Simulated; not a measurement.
# InSiH3OF (SMILES [F][In][O][SiH3]) at UB2PLYP/def2-SVP (core potential)

Aim: the vertical doublet–quartet gap of InSiH3OF at UB2PLYP/def2-SVP (core potential), from 2 runs. 

Program for the calculation: unnamed code.

99 further runs of the same task are left out: 99 set aside as unsound or not needed. Runs told in other sessions of the task aren't counted.

**1. The system as given**

The species is InSiH3OF (7 atoms), meant as a doublet with charge 0. SMILES: `[F][In][O][SiH3]`. The coordinates come from a PBE0-D4/def2-TZVP relaxation. This is one conformer, not always the lowest.

Bond lengths: F1–In2 1.963 Å, In2–O3 1.987 Å, O3–Si4 1.637 Å, Si4–H5 1.488 Å, Si4–H6 1.490 Å, Si4–H7 1.490 Å. Angles: F1–In2–O3 115.7°, In2–O3–Si4 134.9°, O3–Si4–H5 108.3°, O3–Si4–H6 111.6°, O3–Si4–H7 111.5°, H5–Si4–H6 108.7°, H5–Si4–H7 108.7°, H6–Si4–H7 107.9°.

**2. The energy at UB2PLYP/def2-SVP (core potential)**

File job.yaml:

```yaml
crystal:
  periodic: [false, false, false]
  atoms:
    - {symbol: F, position_ang: [-0.133500, -2.447500, 1.820600]}
    - {symbol: In, position_ang: [-0.761200, -2.248400, -0.028200]}
    - {symbol: O, position_ang: [-0.475400, -0.461700, -0.849100]}
    - {symbol: Si, position_ang: [0.186800, 0.948700, -0.346200]}
    - {symbol: H, position_ang: [0.075900, 1.937000, -1.452700]}
    - {symbol: H, position_ang: [-0.518200, 1.488800, 0.850500]}
    - {symbol: H, position_ang: [1.625500, 0.783000, 0.005100]}
basis:
  gaussian: {orbitals: def2-SVP}
magnetization: {spin_polarized: true, initial_magnetization: 1}
hamiltonian: {xc: {name: B2PLYP}}
correlation: {frozen_orbitals: {F: 1, H: 0, In: 4, O: 1, Si: 5}}
accuracy: high
output: {orbitals: {seedname: orbitals}}
```

Started as:

```sh
$ dft run job.yaml --threads 1 --pin off --max-ram 3480MiB --events-out events.jsonl --progress --plain --runs-dir runs
```

Output:

```text
Warning: RAYON_NUM_THREADS=1 ignored (pool sized by the plan → 1); use --threads N
Functional definition: B2PLYP
  name "B2PLYP"
  parameter a = 0.53
  parameter c = 0.27
  exchange = (1 - a)*b88_x + a*exact_x
  correlation = (1 - c)*lyp_c + c*(mp2_os + mp2_ss)
1966 factors; integrals over basis functions are off by at most 6.7e-9 eV
mean field evaluation 1: about -17832.8691 eV, gradient 4.1e1 eV
mean field evaluation 2: about -17832.9263 eV, gradient 4.1e1 eV
mean field evaluation 4: about -17839.3536 eV, gradient 3.5e0 eV
mean field evaluation 8: about -17839.4382 eV, gradient 3.1e-1 eV
mean field evaluation 16: about -17839.4401 eV, gradient 4.8e-4 eV
mean field -17839.44011906 eV, -655.5873323685 hartree, gradient 3.4e-8 eV, S^2 0.754607; 0 other end points of the search recorded, 0 dependent functions left out
11 core orbitals not correlated: weight in the atoms' cores, before any rotation towards them, 1.000 or more for the frozen orbitals, at most 0.000 for the correlated occupied ones
reference -17839.44014500 eV, -655.5873333219 hartree; 17, 16 occupied and 59, 60 virtual orbitals, 1966 factors
second order -18.30193666 eV of doubles, -0.00000000 eV of singles
Total energy: -17844.38166790 eV, -655.7689309389 hartree
```

It took 11 s on 1 thread of Intel Xeon 6975P-C (Granite Rapids), shared host; peak memory 0.47 GiB.

**3. The quartet, same level**

File molecule.yaml:

```yaml
crystal:
  periodic: [false, false, false]
  atoms:
    - {symbol: F, position_ang: [-0.133500, -2.447500, 1.820600]}
    - {symbol: In, position_ang: [-0.761200, -2.248400, -0.028200]}
    - {symbol: O, position_ang: [-0.475400, -0.461700, -0.849100]}
    - {symbol: Si, position_ang: [0.186800, 0.948700, -0.346200]}
    - {symbol: H, position_ang: [0.075900, 1.937000, -1.452700]}
    - {symbol: H, position_ang: [-0.518200, 1.488800, 0.850500]}
    - {symbol: H, position_ang: [1.625500, 0.783000, 0.005100]}
basis:
  gaussian: {orbitals: def2-SVP}
total_charge: 0
magnetization: {spin_polarized: true, initial_magnetization: 3}
hamiltonian: {xc: {name: B2PLYP}}
correlation: {frozen_orbitals: {F: 1, H: 0, In: 4, O: 1, Si: 5}}
accuracy: high
output: {orbitals: {seedname: orbitals}}
```

Started as:

```sh
$ dft run molecule.yaml --threads 1 --pin off --max-ram 3480MiB --events-out events.jsonl --progress --plain --runs-dir runs
```

Output, shortened:

```text
Warning: RAYON_NUM_THREADS=1 ignored (pool sized by the plan → 1); use --threads N
Functional definition: B2PLYP
  name "B2PLYP"
[...]
1966 factors; integrals over basis functions are off by at most 6.7e-9 eV
[...]
mean field -17834.04927973 eV, -655.3892226774 hartree, gradient 1.8e-8 eV, S^2 3.761955; 6 other end points of the search recorded, 0 dependent functions left out
11 core orbitals not correlated: weight in the atoms' cores, before any rotation towards them, 1.000 or more for the frozen orbitals, at most 0.000 for the correlated occupied ones
reference -17834.04930558 eV, -655.3892236272 hartree; 18, 15 occupied and 58, 61 virtual orbitals, 1966 factors
second order -16.58202299 eV of doubles, -0.00000000 eV of singles
Total energy: -17838.52645179 eV, -655.5537557156 hartree
```

Run time: 25 s. Hardware: 1 thread of Intel Xeon 6975P-C (Granite Rapids), shared host; peak memory 0.62 GiB.

**4. Results**

At UB2PLYP/def2-SVP (core potential), 11 core orbitals frozen:

| quantity | value |
| --- | --- |
| doublet: total energy | -655.76893 Eh |
| doublet: HOMO energy (SCF part's orbitals) (highest over α and β) | -8.34 eV |
| doublet: LUMO energy (SCF part's orbitals) (lowest over α and β) | -3.23 eV |
| doublet: ⟨S²⟩ | 0.755 |
| quartet: total energy | -655.55376 Eh |
| quartet: HOMO energy (SCF part's orbitals) (highest over α and β) | -3.85 eV |
| quartet: ⟨S²⟩ | 3.762 |
| vertical energy of the quartet above the doublet | 5.855 eV |

At this shape the quartet lies 5.86 eV (565 kJ/mol) above the doublet.
